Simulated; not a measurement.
# Ge (ordered beta-tin type): the structure under pressure, part 3 of 4

The task, for Ge (ordered beta-tin type): follow the structure under pressure.

DFT PBE, scalar-relativistic, plane waves, PAW.

### Step 4. Cell and atoms relaxed at 12 GPa

It takes the final geometry of step 3.

Contents of input.yaml:

```yaml
crystal:
  lattice:
    - [-2.5180479791, 2.5180479791, 1.3841515704]
    - [2.5180479791, -2.5180479791, 1.3841515704]
    - [2.5180479791, 2.5180479791, -1.3841515704]
  atoms:
    - { symbol: Ge, position: [0.0, 0.0, 0.0] }
    - { symbol: Ge, position: [0.75, 0.25, 0.5] }
scf:
  occupations: { method: gaussian, width: 0.1 }
output:
  forces: true
  stress: true
  eigenvalues: true
hamiltonian:
  xc: pbe
basis:
  ecutwfc: 500
kpoints:
  mp_grid: { grid: [18, 18, 18] }
relax:
  f_tol: 0.003
  max_steps: 60
  cell: { stress_tol: 0.02, p_target: 12 }
```

Run with:

```sh
dft run input.yaml --threads 1 --pin off --max-ram 4096MiB --backend cpu --events-out ev --progress --plain --runs-dir out
```

Output:

```text
Warning: RAYON_NUM_THREADS=1 ignored (pool sized by the plan → 1); use --threads N
Engine: dft, x86_64-unknown-linux-gnu
Pseudopotentials: kind: paw
Pseudopotential: Ge, paw, valence charge 14, recommended cutoff 420 eV (normal), Ge.paw
Functional definition: PBE
  parameter kappa = 0.804
  parameter beta = 0.06672455060314922
  exchange = pbe_x(kappa = kappa, mu = beta*pi^2/3)
  correlation = pbe_c(beta = beta)
Crystal: 2 atoms, lattice volume = 35.105 Å³
Basis set: ecut = 500 eV, 869 PW (Γ), exchange–correlation on 60×60×60 points (8 copies of the dense FFT grid, shifted against one another)
Bands: 18, of which v1, the nominal top of the filled ones, is band 14 counted from 1 (13 counted from 0)
Symmetry: 16 space group operations
Space group: I41/amd (ITA 141), of the structure as read, at distance tolerance 3.3e-5 Å
k-points: 480 of 5832
Non-local potential: Ge, projectors of the file, l = 0: 2, l = 1: 2, l = 2: 3, l = 3: 1
PAW form: soft (Blöchl's): semilocal exchange-correlation on the pseudo side does not see the compensation charge
PAW one-centre angular grid: Ge, 590 points (default); XC on 64 Gauss nodes
Initial density: superposition of atomic densities (neutral atoms: chi_scale 0, normalization atom), corrected by the library's trained network
Initial wavefunctions: pseudopotential atomic-orbital guess
Functional: x = pbe(κ = 0.804, μ = 0.2195149727645171), c = pbe(β = 0.06672455060314922)
SCF iter   1: F=—  HF=-8589.432269 eV  |F-HF|=—  |Δ(HF+E_count)|=         —  Δρ=1.31e-3  dr2=3.05e-4  ethr=1.77e-3  ⟨swp⟩=5.2  Hψ=35744  notcnv=0
preconditioner: auto → Kerker (q_TF=auto, 2.627 Å⁻¹)  [metal: Δε(μ)=0.017 eV  Ē_g=23.796 eV  σ=0.100 eV  W_gap=0.09  n_scr=16 (ndim 8)  ℏωp=33.2 eV  f_vac=0.000  D(μ)=0.69/eV (n_scr^D=4)]
SCF iter   2: F=—  HF=-8589.431888 eV  |F-HF|=—  |Δ(HF+E_count)|=   3.81e-4  Δρ=7.99e-4  dr2=1.11e-4  ethr=1.09e-6  ⟨swp⟩=3.0  Hψ=20860  notcnv=0
SCF iter   3: F=—  HF=-8589.431979 eV  |F-HF|=—  |Δ(HF+E_count)|=   9.11e-5  Δρ=1.91e-4  dr2=9.73e-6  ethr=3.96e-7  ⟨swp⟩=2.0  Hψ=10486  notcnv=0
SCF iter   4: F=—  HF=-8589.431991 eV  |F-HF|=—  |Δ(HF+E_count)|=   1.15e-5  Δρ=5.52e-5  dr2=7.61e-7  ethr=3.48e-8  ⟨swp⟩=2.0  Hψ=15286  notcnv=0
iter 5 did not close the SCF: its close was put off for the readings that it lacked (scf_convergence_deferred on its scf_iter line)
SCF iter   5: F=-8589.431991 eV  HF=-8589.431991 eV  |F-HF|=7.76e-8  |Δ(HF+E_count)|=   2.50e-7  Δρ=2.24e-5  dr2=9.86e-8  ethr=2.72e-9  ⟨swp⟩=2.0  Hψ=14513  notcnv=0
SCF iter   6: F=-8589.431991 eV  HF=-8589.431991 eV  |F-HF|=6.84e-9  |Δ(HF+E_count)|=   8.25e-9  Δρ=5.72e-6  dr2=8.69e-9  ethr=3.52e-10  ⟨swp⟩=2.4  Hψ=33474  notcnv=0
SCF 1 converged in 6 iterations: F = -8589.431991 eV  dr2 = 8.69e-9
relax step   1: F+E_penalty+E_count = -8589.43199081 eV  Δ(F+E_penalty+E_count) = +0.000e0 eV  max|allowed force component| = 1.388e-17 eV/Å  Δτ_max = 0.0000 Å  P = +7.994 GPa  Ω = 35.105 Å³  (6 SCF iters, dr2 threshold 1.00e-7 eV, accepted)
Crystal: 2 atoms, lattice volume = 33.270 Å³
Basis set: ecut = 500 eV, 837 PW (Γ), exchange–correlation on 60×60×60 points (8 copies of the dense FFT grid, shifted against one another)
Initial density: handed on by an earlier stage of this run
Initial wavefunctions: those handed on with the density
iter 1 solved again at ethr=1.99e-6 eV; its pass at ethr=3.10e-3 eV (dr2=5.56e-4 eV) is discarded
SCF iter   1: F=—  HF=-8589.306205 eV  |F-HF|=—  |Δ(HF+E_count)|=         —  Δρ=1.80e-3  dr2=5.67e-4  ethr=1.99e-6  ⟨swp⟩=1.1  Hψ=46841  notcnv=0
preconditioner: auto → Kerker (q_TF=auto, 2.651 Å⁻¹)  [metal: Δε(μ)=0.010 eV  Ē_g=24.079 eV  σ=0.100 eV  W_gap=0.06  n_scr=16 (ndim 8)  ℏωp=34.1 eV  f_vac=0.000  D(μ)=0.68/eV (n_scr^D=4)]
SCF iter   2: F=—  HF=-8589.306407 eV  |F-HF|=—  |Δ(HF+E_count)|=   2.02e-4  Δρ=1.18e-3  dr2=2.54e-4  ethr=1.99e-6  ⟨swp⟩=1.0  Hψ=8640  notcnv=0
SCF iter   3: F=—  HF=-8589.306525 eV  |F-HF|=—  |Δ(HF+E_count)|=   1.18e-4  Δρ=1.46e-4  dr2=5.50e-6  ethr=9.07e-7  ⟨swp⟩=2.0  Hψ=10540  notcnv=0
SCF iter   4: F=—  HF=-8589.306534 eV  |F-HF|=—  |Δ(HF+E_count)|=   8.67e-6  Δρ=6.20e-5  dr2=1.63e-6  ethr=1.96e-8  ⟨swp⟩=2.0  Hψ=13442  notcnv=0
SCF iter   5: F=—  HF=-8589.306534 eV  |F-HF|=—  |Δ(HF+E_count)|=   2.28e-7  Δρ=2.35e-5  dr2=2.41e-7  ethr=5.83e-9  ⟨swp⟩=2.0  Hψ=15213  notcnv=0
SCF iter   6: F=-8589.306534 eV  HF=-8589.306534 eV  |F-HF|=1.61e-9  |Δ(HF+E_count)|=   5.79e-8  Δρ=4.02e-6  dr2=6.61e-9  ethr=7.14e-10  ⟨swp⟩=4.3  Hψ=28113  notcnv=0
SCF 2 converged in 6 iterations: F = -8589.306534 eV  dr2 = 6.61e-9
relax step   2: F+E_penalty+E_count = -8589.30653358 eV  Δ(F+E_penalty+E_count) = +1.255e-1 eV  max|allowed force component| = 1.388e-17 eV/Å  Δτ_max = 0.0000 Å  P = +14.202 GPa  Ω = 33.270 Å³  energy of the carried Pulay correction = +2.712e-4 eV  (6 SCF iters, dr2 threshold 2.00e-7 eV, accepted)
Crystal: 2 atoms, lattice volume = 33.905 Å³
Basis set: ecut = 500 eV, 845 PW (Γ), exchange–correlation on 60×60×60 points (8 copies of the dense FFT grid, shifted against one another)
iter 1 solved again at ethr=2.86e-7 eV; its pass at ethr=3.10e-3 eV (dr2=8.00e-5 eV) is discarded
SCF iter   1: F=—  HF=-8589.358157 eV  |F-HF|=—  |Δ(HF+E_count)|=         —  Δρ=6.35e-4  dr2=7.59e-5  ethr=2.86e-7  ⟨swp⟩=2.4  Hψ=51473  notcnv=0
preconditioner: auto → Kerker (q_TF=auto, 2.643 Å⁻¹)  [metal: Δε(μ)=0.010 eV  Ē_g=23.995 eV  σ=0.100 eV  W_gap=0.06  n_scr=16 (ndim 8)  ℏωp=33.7 eV  f_vac=0.000  D(μ)=0.68/eV (n_scr^D=4)]
SCF iter   2: F=—  HF=-8589.358195 eV  |F-HF|=—  |Δ(HF+E_count)|=   3.80e-5  Δρ=4.17e-4  dr2=3.43e-5  ethr=2.71e-7  ⟨swp⟩=1.0  Hψ=8640  notcnv=0
SCF iter   3: F=—  HF=-8589.358210 eV  |F-HF|=—  |Δ(HF+E_count)|=   1.51e-5  Δρ=4.65e-5  dr2=6.68e-7  ethr=1.23e-7  ⟨swp⟩=2.0  Hψ=10358  notcnv=0
SCF iter   4: F=—  HF=-8589.358211 eV  |F-HF|=—  |Δ(HF+E_count)|=   2.95e-7  Δρ=1.97e-5  dr2=1.51e-7  ethr=7.14e-10  ⟨swp⟩=4.7  Hψ=35994  notcnv=0
SCF iter   5: F=-8589.358210 eV  HF=-8589.358210 eV  |F-HF|=1.91e-9  |Δ(HF+E_count)|=   1.27e-7  Δρ=5.50e-6  dr2=1.08e-8  ethr=5.38e-10  ⟨swp⟩=4.6  Hψ=33326  notcnv=0
SCF 3 converged in 5 iterations: F = -8589.358210 eV  dr2 = 1.08e-8
relax step   3: F+E_penalty+E_count = -8589.35821045 eV  Δ(F+E_penalty+E_count) = -5.168e-2 eV  max|allowed force component| = 1.388e-17 eV/Å  Δτ_max = 0.0000 Å  P = +11.857 GPa  Ω = 33.905 Å³  energy of the carried Pulay correction = +1.757e-4 eV  (5 SCF iters, dr2 threshold 2.00e-7 eV, accepted)
Crystal: 2 atoms, lattice volume = 33.870 Å³
iter 1 solved again at ethr=3.26e-9 eV; its pass at ethr=3.10e-3 eV (dr2=9.12e-7 eV) is discarded
SCF iter   1: F=—  HF=-8589.355601 eV  |F-HF|=—  |Δ(HF+E_count)|=         —  Δρ=5.33e-5  dr2=6.80e-7  ethr=3.26e-9  ⟨swp⟩=2.0  Hψ=45309  notcnv=0
preconditioner: auto → Kerker (q_TF=auto, 2.643 Å⁻¹)  [metal: Δε(μ)=0.012 eV  Ē_g=23.995 eV  σ=0.100 eV  W_gap=0.07  n_scr=16 (ndim 8)  ℏωp=33.8 eV  f_vac=0.000  D(μ)=0.67/eV (n_scr^D=4)]
SCF iter   2: F=—  HF=-8589.355613 eV  |F-HF|=—  |Δ(HF+E_count)|=   1.16e-5  Δρ=3.49e-5  dr2=2.98e-7  ethr=2.43e-9  ⟨swp⟩=1.0  Hψ=8640  notcnv=0
SCF iter   3: F=-8589.355613 eV  HF=-8589.355613 eV  |F-HF|=9.62e-10  |Δ(HF+E_count)|=   1.18e-8  Δρ=2.95e-6  dr2=1.72e-9  ethr=3.53e-10  ⟨swp⟩=2.6  Hψ=28439  notcnv=0
SCF 4 converged in 3 iterations: F = -8589.355613 eV  dr2 = 1.72e-9
relax step   4: F+E_penalty+E_count = -8589.35561266 eV  Δ(F+E_penalty+E_count) = +2.598e-3 eV  max|allowed force component| = 1.388e-17 eV/Å  Δτ_max = 0.0000 Å  P = +11.983 GPa  Ω = 33.870 Å³  energy of the carried Pulay correction = +1.809e-4 eV  (3 SCF iters, dr2 threshold 9.88e-8 eV, accepted)
Crystal: 2 atoms, lattice volume = 33.866 Å³
iter 1 solved again at ethr=2.35e-9 eV; its pass at ethr=3.10e-3 eV (dr2=6.58e-7 eV) is discarded
SCF iter   1: F=—  HF=-8589.355291 eV  |F-HF|=—  |Δ(HF+E_count)|=         —  Δρ=4.69e-5  dr2=8.05e-7  ethr=2.35e-9  ⟨swp⟩=2.4  Hψ=47018  notcnv=0
preconditioner: auto → Kerker (q_TF=auto, 2.643 Å⁻¹)  [metal: Δε(μ)=0.013 eV  Ē_g=23.995 eV  σ=0.100 eV  W_gap=0.07  n_scr=16 (ndim 8)  ℏωp=33.8 eV  f_vac=0.000  D(μ)=0.67/eV (n_scr^D=4)]
SCF iter   2: F=—  HF=-8589.355302 eV  |F-HF|=—  |Δ(HF+E_count)|=   1.14e-5  Δρ=3.11e-5  dr2=3.61e-7  ethr=2.35e-9  ⟨swp⟩=1.0  Hψ=8640  notcnv=0
SCF iter   3: F=—  HF=-8589.355302 eV  |F-HF|=—  |Δ(HF+E_count)|=   1.07e-7  Δρ=4.23e-6  dr2=3.38e-9  ethr=2.51e-11  ⟨swp⟩=3.1  Hψ=34532  notcnv=0
SCF iter   4: F=-8589.355302 eV  HF=-8589.355302 eV  |F-HF|=5.69e-10  |Δ(HF+E_count)|=   4.49e-9  Δρ=1.90e-6  dr2=7.31e-10  ethr=1.21e-11  ⟨swp⟩=4.0  Hψ=27171  notcnv=0
SCF 5 converged in 4 iterations: F = -8589.355302 eV  dr2 = 7.31e-10
relax step   5: F+E_penalty+E_count = -8589.35530203 eV  Δ(F+E_penalty+E_count) = +3.106e-4 eV  max|allowed force component| = 6.939e-18 eV/Å  Δτ_max = 0.0000 Å  P = +12.000 GPa  Ω = 33.866 Å³  energy of the carried Pulay correction = +1.815e-4 eV  (4 SCF iters, dr2 threshold 7.02e-9 eV, accepted)
Initial wavefunctions: pseudopotential atomic-orbital guess (no wavefunctions were taken with the density)
iter 1 solved again at ethr=7.28e-8 eV; its pass at ethr=3.10e-3 eV (dr2=2.04e-5 eV) is discarded
SCF iter   1: F=—  HF=-8589.355131 eV  |F-HF|=—  |Δ(HF+E_count)|=         —  Δρ=2.17e-5  dr2=2.63e-8  ethr=7.28e-8  ⟨swp⟩=3.0  Hψ=57247  notcnv=0
preconditioner: auto → Kerker (q_TF=auto, 2.643 Å⁻¹)  [metal: Δε(μ)=0.013 eV  Ē_g=23.996 eV  σ=0.100 eV  W_gap=0.07  n_scr=16 (ndim 8)  ℏωp=33.8 eV  f_vac=0.000  D(μ)=0.67/eV (n_scr^D=4)]
SCF iter   2: F=—  HF=-8589.355143 eV  |F-HF|=—  |Δ(HF+E_count)|=   1.21e-5  Δρ=1.64e-5  dr2=2.96e-8  ethr=9.38e-11  ⟨swp⟩=2.0  Hψ=15372  notcnv=0
SCF iter   3: F=—  HF=-8589.355143 eV  |F-HF|=—  |Δ(HF+E_count)|=   3.05e-8  Δρ=5.50e-6  dr2=4.24e-9  ethr=9.38e-11  ⟨swp⟩=2.1  Hψ=11087  notcnv=0
SCF iter   4: F=—  HF=-8589.355143 eV  |F-HF|=—  |Δ(HF+E_count)|=  5.48e-10  Δρ=9.72e-7  dr2=2.16e-10  ethr=1.51e-11  ⟨swp⟩=2.0  Hψ=14851  notcnv=0
SCF iter   5: F=—  HF=-8589.355143 eV  |F-HF|=—  |Δ(HF+E_count)|=  1.47e-10  Δρ=1.72e-7  dr2=4.60e-12  ethr=1.00e-12  ⟨swp⟩=2.0  Hψ=15368  notcnv=0
SCF iter   6: F=-8589.355143 eV  HF=-8589.355143 eV  |F-HF|=1.82e-12  |Δ(HF+E_count)|=  1.82e-12  Δρ=4.13e-8  dr2=5.06e-13  ethr=1.00e-12  ⟨swp⟩=4.0  Hψ=30765  notcnv=0
SCF 6 converged in 6 iterations: F = -8589.355143 eV  dr2 = 5.06e-13
relax step   6: F+E_penalty+E_count = -8589.35514290 eV  Δ(F+E_penalty+E_count) = +1.591e-4 eV  max|allowed force component| = 2.082e-17 eV/Å  Δτ_max = 0.0000 Å  P = +11.994 GPa  Ω = 33.866 Å³  stress off target by 7.01e-3 GPa  SCF on the basis re-selected at this cell (its energy is not comparable with the rows above)  (6 SCF iters)
basis re-selected at this cell: Δ(F+E_penalty+E_count) = +1.591e-4 eV, ΔP = -0.006 GPa vs the last step (what re-selecting the basis moved, of the pressure what is left beyond the Pulay correction that the steps carried, after the strain that the cell walked since its last selection, with what the two solves' SCF thresholds leave and, on support functions, any second-order correction that the steps lacked; it is no measure of the basis error at this ecutwfc). This SCF's stress stands 7.01e-3 GPa from its target on what of the cell is left free (relax.cell.stress_tol is 2.00e-2 GPa) and its largest allowed force component is 2.08e-17 eV/Å (relax.f_tol is 3.00e-3 eV/Å): within both
SCF converged after 6 iterations
Free energy (F): -8589.355143 eV
Harris-Foulkes:  -8589.355143 eV  (|F-HF|=1.82e-12)
Internal energy: -8589.351777 eV  (E = F + TS)
E sigma→0 (E₀):  -8589.353460 eV
Entropy (-TS):   -0.003366 eV (-1.683 meV/atom)
Fermi energy:    12.663624 eV
--- Per-component energies (eV) ---
  E_band       = -185.076112
  E_kinetic    = 224.918211
  E_local      = -4142.987741  (includes V_loc(G=0)·N_el)
  E_nonlocal   = 834.799747
  E_hartree    = 1824.997733
  E_xc         = -152.913794
  E_vxc        = -131.544454  (∫ρ·V_xc dr)
  E_paw        = -4036.732519  (= ΣΔE_a)
  E_vpaw       = -620.257429  (= ΣTr[D̂ρ^β])
  E_aug_tail   = 0.000037  (compensation charges beyond the density's cutoff)
  E_ewald      = -3141.433451
  E_smearing   = -0.003366  (= −TS)
  E_closure    = 0.000000  (closes the sum)
  Σ components = -8589.355143   (vs F -8589.355143, Δ=0.00e0)
--- Forces (eV/Å), atoms counted from 1 ---
  atom   1  Ge    -0.00000000    -0.00000000     0.00000000
  atom   2  Ge    -0.00000000    -0.00000000     0.00000000
  max |Σ_I F_I| component: 9.71e-17 eV/Å
--- Stress (GPa, compression-positive) ---
       11.992987       0.000000      -0.000000
        0.000000      11.992987       0.000000
       -0.000000       0.000000      11.995809
  P = ⅓ Tr σ = 11.9939 GPa (119.939 kbar)
--- Band table (eV; the first three rows and the last of 480) ---
  k-point 0: bands = ["-12.2276", "-12.1576", "-12.1360", "-12.1194", "-11.9913", "-11.9913", "-11.9827", "-11.9827", "-11.8998", "-11.8158", "-1.4762", "9.0392", "10.0838", "10.0838", "15.7577", "20.9781", "20.9781", "21.3118"]
  k-point 1: bands = ["-12.2255", "-12.1581", "-12.1340", "-12.1208", "-11.9923", "-11.9900", "-11.9820", "-11.9818", "-11.9012", "-11.8180", "-1.4392", "8.4716", "10.1246", "10.5548", "15.9575", "20.3650", "20.7649", "21.5147"]
  k-point 2: bands = ["-12.2193", "-12.1596", "-12.1281", "-12.1246", "-11.9952", "-11.9865", "-11.9801", "-11.9794", "-11.9051", "-11.8247", "-1.3282", "7.5404", "10.2469", "11.2100", "16.5428", "19.4506", "20.2116", "21.3885"]
  k-point 479: bands = ["-12.1676", "-12.1676", "-12.0168", "-12.0168", "-11.9944", "-11.9944", "-11.9879", "-11.9879", "-11.9780", "-11.9780", "3.5325", "3.5325", "6.1231", "6.1231", "18.9294", "18.9294", "24.9435", "24.9435"]
--- Relaxed structure (5 steps of the walk, 5 accepted, 1 SCFs on fresh bases) ---
  F+E_penalty+E_count = -8589.35514290 eV   max|allowed force component| = 2.082e-17 eV/Å   (the final SCF, on the basis selected at the relaxed cell)
  cell:  # Å, volume = 33.8655 Å³
    - [-2.489267417396146, 2.489267417396146, 1.3663275398126535]
    - [2.489267417396146, -2.489267417396146, 1.3663275398126535]
    - [2.489267417396146, 2.489267417396146, -1.3663275398126535]
  atoms:
    - { symbol: Ge, position: [1.4348972306373772e-34, -1.0077891555230158e-35, -1.5356761461896788e-34] }
    - { symbol: Ge, position: [0.7499999999999999, 0.25, 0.49999999999999994] }
```

It took 37 s on 1 thread of AMD EPYC 9R45 (Zen 5), shared host; peak memory 0.65 GiB.

Relaxation path:

```
step  E - E(step 1) (eV/cell)  largest force component (eV/Å)  pressure (GPa)  volume (Å³)
   1                   0.0000                          0.0000            7.99        35.11
   2                   0.1255                          0.0000           14.20        33.27
   3                   0.0738                          0.0000           11.86        33.90
   4                   0.0764                          0.0000           11.98        33.87
   5                   0.0767                          0.0000           12.00        33.87
   6                   0.0768                          0.0000           11.99        33.87
```

Step 1 is the start. Step 6 repeats the geometry before it on a plane-wave basis chosen anew for that cell, so its energy need not be comparable with the rows above.

Lengths and angles in the start's conventional setting:

«Before» is this run's own start.

|  | before | after | change |
| --- | --- | --- | --- |
| a (Å) | 5.036 | 4.979 | -1.1 % |
| b (Å) | 5.036 | 4.979 | -1.1 % |
| c (Å) | 2.768 | 2.733 | -1.3 % |
| volume (Å³/atom) | 17.55 | 16.93 | -3.5 % |
| shortest distance (Å) | 2.611 | 2.581 | -1.2 % |
| space group (0.01 Å) | I4_1/amd | I4_1/amd | same |

The run keeps the 16 symmetry operations of the start, so it could not have lowered the symmetry.

(Continued in part 4 of 4.)
